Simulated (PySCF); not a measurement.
# ScN2H4Cl (SMILES [NH2][Sc]([NH2])[Cl]): levels of theory compared

Aim: a comparison of 6 runs (HF/STO-3G, HF/3-21G, B2PLYP/3-21G, B3LYP/6-31G*, PBE0/def2-SVP, PBE/def2-TZVP) of ScN2H4Cl. Input form: a Python script.

Program for the calculation: PySCF 2.14.0.

**1. The molecule**

ScN2H4Cl: 8 atoms, total charge 0, spin state singlet. SMILES: `[NH2][Sc]([NH2])[Cl]`. The shape is that of a PBE0-D4/def2-TZVP optimisation. This is one conformer, not always the lowest.

Bond lengths: N1–Sc2 1.968 Å, Sc2–N3 1.968 Å, Sc2–Cl4 2.330 Å, N1–H5 1.013 Å, N1–H6 1.013 Å, N3–H7 1.013 Å, N3–H8 1.013 Å. Angles: N1–Sc2–N3 116.5°, N1–Sc2–Cl4 121.8°, N3–Sc2–Cl4 121.8°, Sc2–N1–H5 126.1°, Sc2–N1–H6 126.4°, Sc2–N3–H7 126.1°, Sc2–N3–H8 126.4°, H5–N1–H6 107.4°, H7–N3–H8 107.4°.

**2. Energy and gradient at HF/STO-3G (run 1)**

File run.py:

```python
# [NH2][Sc]([NH2])[Cl]
from pyscf import gto, scf

system = gto.M(
    atom='''
N      0.495108     2.909800    -1.348320
Sc     1.053333    -0.210327     0.598098
N     -1.713793    -2.695694     0.575233
Cl     4.793101    -0.924265     2.811157
H      1.725698     4.364700    -1.525954
H     -1.069963     3.356532    -2.354788
H     -1.722107    -4.384165     1.476254
H     -3.387334    -2.524485    -0.336749
''',
    verbose=4,
    basis='sto-3g',
    charge=0,
    max_memory=1860,
    unit='bohr',
)

mf = scf.RHF(system)
mf.conv_tol = 1e-10
mf.kernel()
if not mf.converged:
    mf = mf.newton().run(mf.mo_coeff, mf.mo_occ)

e_tot = mf.e_tot
print(f'total energy: {e_tot:.8f} hartree')
grad = mf.nuc_grad_method().kernel()
dip = mf.dip_moment()
pop, q = mf.mulliken_pop()
```

On the command line:

```
$ OMP_NUM_THREADS=1 python run.py
```

The program printed:

```text
PySCF version 2.14.0

[... 60 lines left out ...]
converged SCF energy = -1316.77970063964
total energy: -1316.77970064 hartree
[... 11 lines left out ...]
Dipole moment(X, Y, Z, Debye): -2.65382,  0.50646, -1.56984
[... 11 lines left out ...]
pop of  1 Sc 2py          1.99728
pop of  1 Sc 2pz          1.99714
pop of  1 Sc 3px          1.95984
pop of  1 Sc 3py          1.96434
pop of  1 Sc 3pz          1.95429
pop of  1 Sc 4px          0.28079
pop of  1 Sc 4py          0.30757
pop of  1 Sc 4pz          0.29693
pop of  1 Sc 3dxy         0.25065
pop of  1 Sc 3dyz         0.23431
pop of  1 Sc 3dz^2        0.24684
pop of  1 Sc 3dxz         0.18594
pop of  1 Sc 3dx2-y2      0.26009
pop of  2 N 1s            1.99488
pop of  2 N 2s            1.54963
pop of  2 N 2px           1.25948
pop of  2 N 2py           1.25558
pop of  2 N 2pz           1.42157
pop of  3 Cl 1s           1.99995
pop of  3 Cl 2s           1.99855
pop of  3 Cl 3s           2.00077
pop of  3 Cl 2px          1.99403
pop of  3 Cl 2py          1.99678
pop of  3 Cl 2pz          1.99589
pop of  3 Cl 3px          1.72018
pop of  3 Cl 3py          1.82418
pop of  3 Cl 3pz          1.78742
pop of  4 H 1s            0.83720
pop of  5 H 1s            0.83868
pop of  6 H 1s            0.83721
pop of  7 H 1s            0.83867
 ** Mulliken atomic charges  **
charge of    0N =     -0.48112
charge of    1Sc =      0.63176
charge of    2N =     -0.48113
charge of    3Cl =     -0.31775
charge of    4H =      0.16280
charge of    5H =      0.16132
charge of    6H =      0.16279
charge of    7H =      0.16133
```

It took 6.9 s on 1 thread of Intel Xeon at 2.50GHz (Skylake/Cascade Lake), shared host; peak memory 0.12 GiB.

**3. Energy and gradient at HF/3-21G (run 2)**

File calc.py:

```python
import pyscf.grad
from pyscf import gto

mol = gto.M(
    atom=[
    ('N', (0.262000, 1.539800, -0.713500)),
    ('Sc', (0.557400, -0.111300, 0.316500)),
    ('N', (-0.906900, -1.426500, 0.304400)),
    ('Cl', (2.536400, -0.489100, 1.487600)),
    ('H', (0.913200, 2.309700, -0.807500)),
    ('H', (-0.566200, 1.776200, -1.246100)),
    ('H', (-0.911300, -2.320000, 0.781200)),
    ('H', (-1.792500, -1.335900, -0.178200)),
],
    spin=0,
    basis='3-21g',
    max_memory=1860,
    verbose=3,
)

mf = mol.RHF()
mf.conv_tol = 1e-10
mf.kernel()
if not mf.converged:
    mf = mf.newton().run(mf.mo_coeff, mf.mo_occ)

energy = mf.e_tot
print('E(%s) = %.9f' % ('HF', energy))
grad = mf.Gradients().kernel()
dip = mf.dip_moment()
pop, q = mf.mulliken_pop()
```

On the command line:

```
$ OMP_NUM_THREADS=1 python calc.py
```

The program printed:

```text
converged SCF energy = -1324.13982902746
E(HF) = -1324.139829027
--------------- RHF gradients ---------------
         x                y                z
0 N    -0.0011876812     0.0018123008    -0.0015421292
1 Sc     0.0253114046    -0.0048530647     0.0149899622
2 N    -0.0023474494    -0.0010830420    -0.0005579338
3 Cl    -0.0183584417     0.0035059666    -0.0108657260
4 H     0.0005087024     0.0017424871    -0.0006892180
5 H    -0.0011174107     0.0013951032    -0.0013006553
6 H    -0.0008503137    -0.0017032992     0.0004928079
7 H    -0.0019588102    -0.0008164517    -0.0005271078
----------------------------------------------
Dipole moment(X, Y, Z, Debye): -3.96095,  0.75572, -2.34370
 ** Mulliken pop  **
pop of  0 N 1s            1.98699
pop of  0 N 2s            0.35753
pop of  0 N 3s            1.34864
pop of  0 N 2px           0.54358
pop of  0 N 2py           0.60125
pop of  0 N 2pz           0.64296
pop of  0 N 3px           0.73652
pop of  0 N 3py           0.86288
pop of  0 N 3pz           1.00133
pop of  1 Sc 1s           1.99985
pop of  1 Sc 2s           1.99850
pop of  1 Sc 3s           1.99915
pop of  1 Sc 4s           0.24722
pop of  1 Sc 5s          -0.02480
pop of  1 Sc 2px          1.99871
pop of  1 Sc 2py          1.99851
pop of  1 Sc 2pz          1.99881
pop of  1 Sc 3px          1.99365
pop of  1 Sc 3py          1.99105
pop of  1 Sc 3pz          1.99112
pop of  1 Sc 4px          0.10829
pop of  1 Sc 4py          0.13831
pop of  1 Sc 4pz          0.17732
pop of  1 Sc 5px          0.01116
pop of  1 Sc 5py          0.01421
pop of  1 Sc 5pz          0.00991
pop of  1 Sc 3dxy         0.05318
pop of  1 Sc 3dyz         0.04441
pop of  1 Sc 3dz^2        0.03088
pop of  1 Sc 3dxz         0.02529
pop of  1 Sc 3dx2-y2      0.04380
pop of  1 Sc 4dxy         0.14255
pop of  1 Sc 4dyz         0.12121
pop of  1 Sc 4dz^2        0.09522
pop of  1 Sc 4dxz         0.09241
pop of  1 Sc 4dx2-y2      0.13410
pop of  2 N 1s            1.98699
pop of  2 N 2s            0.35753
pop of  2 N 3s            1.34865
pop of  2 N 2px           0.58352
pop of  2 N 2py           0.58189
pop of  2 N 2pz           0.62239
pop of  2 N 3px           0.82271
pop of  2 N 3py           0.82110
pop of  2 N 3pz           0.95691
pop of  3 Cl 1s           1.99859
pop of  3 Cl 2s           1.95850
pop of  3 Cl 3s           1.09001
pop of  3 Cl 4s           0.94881
pop of  3 Cl 2px          1.96799
pop of  3 Cl 2py          1.96911
pop of  3 Cl 2pz          1.96876
pop of  3 Cl 3px          1.00098
pop of  3 Cl 3py          1.00894
pop of  3 Cl 3pz          1.00282
pop of  3 Cl 4px          0.86780
pop of  3 Cl 4py          0.93976
pop of  3 Cl 4pz          0.92161
pop of  4 H 1s            0.44252
pop of  4 H 2s            0.24521
pop of  5 H 1s            0.44352
pop of  5 H 2s            0.24825
pop of  6 H 1s            0.44251
pop of  6 H 2s            0.24523
pop of  7 H 1s            0.44353
pop of  7 H 2s            0.24822
 ** Mulliken atomic charges  **
charge of    0N =     -1.08166
charge of    1Sc =      1.56597
charge of    2N =     -1.08166
charge of    3Cl =     -0.64367
charge of    4H =      0.31227
charge of    5H =      0.30823
charge of    6H =      0.31227
charge of    7H =      0.30825
```

Run time: 7.2 s. Hardware: 1 thread of Intel Xeon at 2.50GHz (Skylake/Cascade Lake), shared host; peak memory 0.14 GiB.

Runs 3 to 4 aren't shown in full; the table further down has their settings and results.

**4. Energy and forces at PBE0/def2-SVP (run 5)**

File job.py:

```python
# [NH2][Sc]([NH2])[Cl]
import pyscf.grad
from pyscf import gto, dft

molecule = gto.M(
    atom='''
N      0.262000     1.539800    -0.713500
Sc     0.557400    -0.111300     0.316500
N     -0.906900    -1.426500     0.304400
Cl     2.536400    -0.489100     1.487600
H      0.913200     2.309700    -0.807500
H     -0.566200     1.776200    -1.246100
H     -0.911300    -2.320000     0.781200
H     -1.792500    -1.335900    -0.178200
''',
    basis='def2-svp',
    charge=0,
    max_memory=1860,
    verbose=3,
    spin=0,
)

mf = dft.RKS(molecule)
mf.xc = 'pbe0'
mf.grids.level = 5
mf.conv_tol = 1e-10
mf.kernel()
if not mf.converged:
    mf = mf.newton().run(mf.mo_coeff, mf.mo_occ)

e_final = mf.e_tot
print('E(%s) = %.9f' % ('PBE0', e_final))
grad = mf.Gradients().kernel()
dip = mf.dip_moment()
pop, q = mf.mulliken_pop()
```

On the command line:

```
$ OMP_NUM_THREADS=1 python job.py
```

The program printed:

```text
converged SCF energy = -1332.18018755919
E(PBE0) = -1332.180187559
--------------- RKS gradients ---------------
         x                y                z
0 N    -0.0017792104     0.0098381349    -0.0061466123
1 Sc     0.0037349726    -0.0007316154     0.0022240998
2 N    -0.0087421695    -0.0077639056    -0.0001122854
3 Cl     0.0012410057    -0.0002370527     0.0007385435
4 H    -0.0035294747    -0.0040119612     0.0004226227
5 H     0.0044634217    -0.0011387880     0.0027951087
6 H    -0.0001010297     0.0046826427    -0.0025600768
7 H     0.0047000325    -0.0006149362     0.0026302454
----------------------------------------------
Dipole moment(X, Y, Z, Debye): -2.85494,  0.54471, -1.68923
 ** Mulliken pop  **
pop of  0 N 1s            1.98723
pop of  0 N 2s            0.97195
pop of  0 N 3s            0.52848
pop of  0 N 2px           0.74260
pop of  0 N 2py           0.81220
pop of  0 N 2pz           0.84465
pop of  0 N 3px           0.40532
pop of  0 N 3py           0.52434
pop of  0 N 3pz           0.67774
pop of  0 N 3dxy          0.00298
pop of  0 N 3dyz          0.00074
pop of  0 N 3dz^2         0.00070
pop of  0 N 3dxz          0.00198
pop of  0 N 3dx2-y2       0.00114
pop of  1 Sc 1s           1.99993
pop of  1 Sc 2s           1.99938
pop of  1 Sc 3s           1.99933
pop of  1 Sc 4s           0.27893
pop of  1 Sc 5s          -0.03425
pop of  1 Sc 2px          1.99910
pop of  1 Sc 2py          1.99896
pop of  1 Sc 2pz          1.99920
pop of  1 Sc 3px          2.00475
pop of  1 Sc 3py          2.00544
pop of  1 Sc 3pz          2.00361
pop of  1 Sc 4px          0.13698
pop of  1 Sc 4py          0.16046
pop of  1 Sc 4pz          0.16636
pop of  1 Sc 3dxy         0.17384
pop of  1 Sc 3dyz         0.15005
pop of  1 Sc 3dz^2        0.11698
pop of  1 Sc 3dxz         0.09977
pop of  1 Sc 3dx2-y2      0.15423
pop of  1 Sc 4dxy         0.13253
pop of  1 Sc 4dyz         0.11197
pop of  1 Sc 4dz^2        0.11598
pop of  1 Sc 4dxz         0.11235
pop of  1 Sc 4dx2-y2      0.14433
pop of  1 Sc 4f-3         0.01271
pop of  1 Sc 4f-2         0.01066
pop of  1 Sc 4f-1         0.00852
pop of  1 Sc 4f+0         0.00639
pop of  1 Sc 4f+1         0.00737
pop of  1 Sc 4f+2         0.01054
pop of  1 Sc 4f+3         0.01232
pop of  2 N 1s            1.98723
pop of  2 N 2s            0.97195
pop of  2 N 3s            0.52848
pop of  2 N 2px           0.79165
pop of  2 N 2py           0.78844
pop of  2 N 2pz           0.81938
pop of  2 N 3px           0.48528
pop of  2 N 3py           0.48556
pop of  2 N 3pz           0.63654
pop of  2 N 3dxy          0.00048
pop of  2 N 3dyz          0.00147
pop of  2 N 3dz^2         0.00043
pop of  2 N 3dxz          0.00161
pop of  2 N 3dx2-y2       0.00355
pop of  3 Cl 1s           1.99941
pop of  3 Cl 2s           1.98536
pop of  3 Cl 3s           1.23851
pop of  3 Cl 4s           0.71231
pop of  3 Cl 2px          1.97696
pop of  3 Cl 2py          1.97760
pop of  3 Cl 2pz          1.97730
pop of  3 Cl 3px          0.70418
pop of  3 Cl 3py          0.71702
pop of  3 Cl 3pz          0.70855
pop of  3 Cl 4px          1.06988
pop of  3 Cl 4py          1.16218
pop of  3 Cl 4pz          1.12817
pop of  3 Cl 3dxy         0.00149
pop of  3 Cl 3dyz         0.00055
pop of  3 Cl 3dz^2        0.00117
pop of  3 Cl 3dxz         0.00230
pop of  3 Cl 3dx2-y2      0.00174
pop of  4 H 1s            0.71169
pop of  4 H 2s            0.12166
pop of  4 H 2px           0.01713
pop of  4 H 2py           0.01761
pop of  4 H 2pz           0.01216
pop of  5 H 1s            0.71360
pop of  5 H 2s            0.12534
pop of  5 H 2px           0.02018
pop of  5 H 2py           0.01130
pop of  5 H 2pz           0.01560
pop of  6 H 1s            0.71168
pop of  6 H 2s            0.12167
pop of  6 H 2px           0.01076
pop of  6 H 2py           0.02069
pop of  6 H 2pz           0.01544
pop of  7 H 1s            0.71361
pop of  7 H 2s            0.12532
pop of  7 H 2px           0.02025
pop of  7 H 2py           0.01127
pop of  7 H 2pz           0.01557
 ** Mulliken atomic charges  **
charge of    0N =     -0.50204
charge of    1Sc =      0.90127
charge of    2N =     -0.50204
charge of    3Cl =     -0.36467
charge of    4H =      0.11976
charge of    5H =      0.11399
charge of    6H =      0.11976
charge of    7H =      0.11398
```

Wall time 93 s (1 thread of Intel Xeon at 2.50GHz (Skylake/Cascade Lake), shared host); peak memory 0.95 GiB.

**5. Energy and forces at PBE/def2-TZVP (run 6)**

File calc.py:

```python
# [NH2][Sc]([NH2])[Cl]
import pyscf.grad
from pyscf import gto, dft

molecule = gto.M(
    atom='''
N      0.495108     2.909800    -1.348320
Sc     1.053333    -0.210327     0.598098
N     -1.713793    -2.695694     0.575233
Cl     4.793101    -0.924265     2.811157
H      1.725698     4.364700    -1.525954
H     -1.069963     3.356532    -2.354788
H     -1.722107    -4.384165     1.476254
H     -3.387334    -2.524485    -0.336749
''',
    unit='bohr',
    max_memory=1860,
    basis='def2-tzvp',
    verbose=4,
)

myscf = dft.RKS(molecule)
myscf.xc = 'pbe'
myscf.grids.level = 5
myscf.conv_tol = 1e-10
myscf.kernel()
if not myscf.converged:
    myscf = myscf.newton().run(myscf.mo_coeff, myscf.mo_occ)

etot = myscf.e_tot
print('E(%s) = %.9f' % ('PBE', etot))
grad = myscf.Gradients().kernel()
dip = myscf.dip_moment()
pop, q = myscf.mulliken_pop()
```

On the command line:

```
$ OMP_NUM_THREADS=1 python calc.py
```

The program printed:

```text
PySCF version 2.14.0

[... 100 lines left out ...]
converged SCF energy = -1332.50144675783
[... 13 lines left out ...]
Dipole moment(X, Y, Z, Debye): -2.77413,  0.52926, -1.64149
[... 138 lines left out ...]
pop of  3 Cl 4f-3         0.00014
pop of  3 Cl 4f-2         0.00013
pop of  3 Cl 4f-1         0.00001
pop of  3 Cl 4f+0         0.00009
pop of  3 Cl 4f+1         0.00019
pop of  3 Cl 4f+2         0.00023
pop of  3 Cl 4f+3         0.00015
pop of  4 H 1s            0.27148
pop of  4 H 2s            0.39381
pop of  4 H 3s            0.06510
pop of  4 H 2px           0.01218
pop of  4 H 2py           0.01561
pop of  4 H 2pz           0.01156
pop of  5 H 1s            0.27171
pop of  5 H 2s            0.39643
pop of  5 H 3s            0.06989
pop of  5 H 2px           0.01467
pop of  5 H 2py           0.01038
pop of  5 H 2pz           0.01435
pop of  6 H 1s            0.27147
pop of  6 H 2s            0.39381
pop of  6 H 3s            0.06511
pop of  6 H 2px           0.00920
pop of  6 H 2py           0.01705
pop of  6 H 2pz           0.01310
pop of  7 H 1s            0.27173
pop of  7 H 2s            0.39643
pop of  7 H 3s            0.06988
pop of  7 H 2px           0.01696
pop of  7 H 2py           0.00927
pop of  7 H 2pz           0.01317
 ** Mulliken atomic charges  **
charge of    0N =     -0.81150
charge of    1Sc =      1.14761
charge of    2N =     -0.81150
charge of    3Cl =     -0.43028
charge of    4H =      0.23028
charge of    5H =      0.22256
charge of    6H =      0.23027
charge of    7H =      0.22256
```

It took 6.1 min on 1 thread of Intel Xeon at 2.50GHz (Skylake/Cascade Lake), shared host; peak memory 2.2 GiB.

**6. All runs side by side**

```tsv
run	level	task	frozen core orbitals	energy (Eh)	dipole moment (D)	HOMO energy (eV)	LUMO energy (eV)	wall time
1	HF/STO-3G	gradient	–	-1316.779701	3.12	-8.65	4.65	6.9 s
2	HF/3-21G	gradient	–	-1324.139829	4.66	-10.42	0.90	7.2 s
3	B2PLYP/3-21G	energy	12	-1325.899923	4.72	-8.10	-0.54	31 s
4	B3LYP/6-31G* (Cartesian functions)	gradient	–	-1332.939516	3.78	-6.75	-1.79	87 s
5	PBE0/def2-SVP	gradient	–	-1332.180188	3.36	-6.98	-1.40	93 s
6	PBE/def2-TZVP	gradient	–	-1332.501447	3.27	-5.96	-2.53	6.1 min
```

**7. Outcome**

| quantity | value |
| --- | --- |
| run 6: total energy | -1332.50145 Eh |
| run 6: dipole moment | 3.27 D |
| run 6: HOMO energy | -5.96 eV |
| run 6: LUMO energy | -2.53 eV |
| run 6: HOMO–LUMO gap | 3.42 eV |
| run 6: largest force on an atom | 0.402 eV/Å |

What this shows: The dipole moment (its size) runs from 3.12 D (HF/STO-3G) to 4.72 D (B2PLYP/3-21G). The two ends differ in method and basis. A double hybrid's value is that of its SCF part. The HOMO–LUMO gap runs from 3.42 eV (PBE/def2-TZVP) to 13.30 eV (HF/STO-3G). Totals of different functionals can't be ranked against each other. In run 1 the basis is minimal, so the values are rough. All runs together took 9.9 min, the longest 6.1 min.
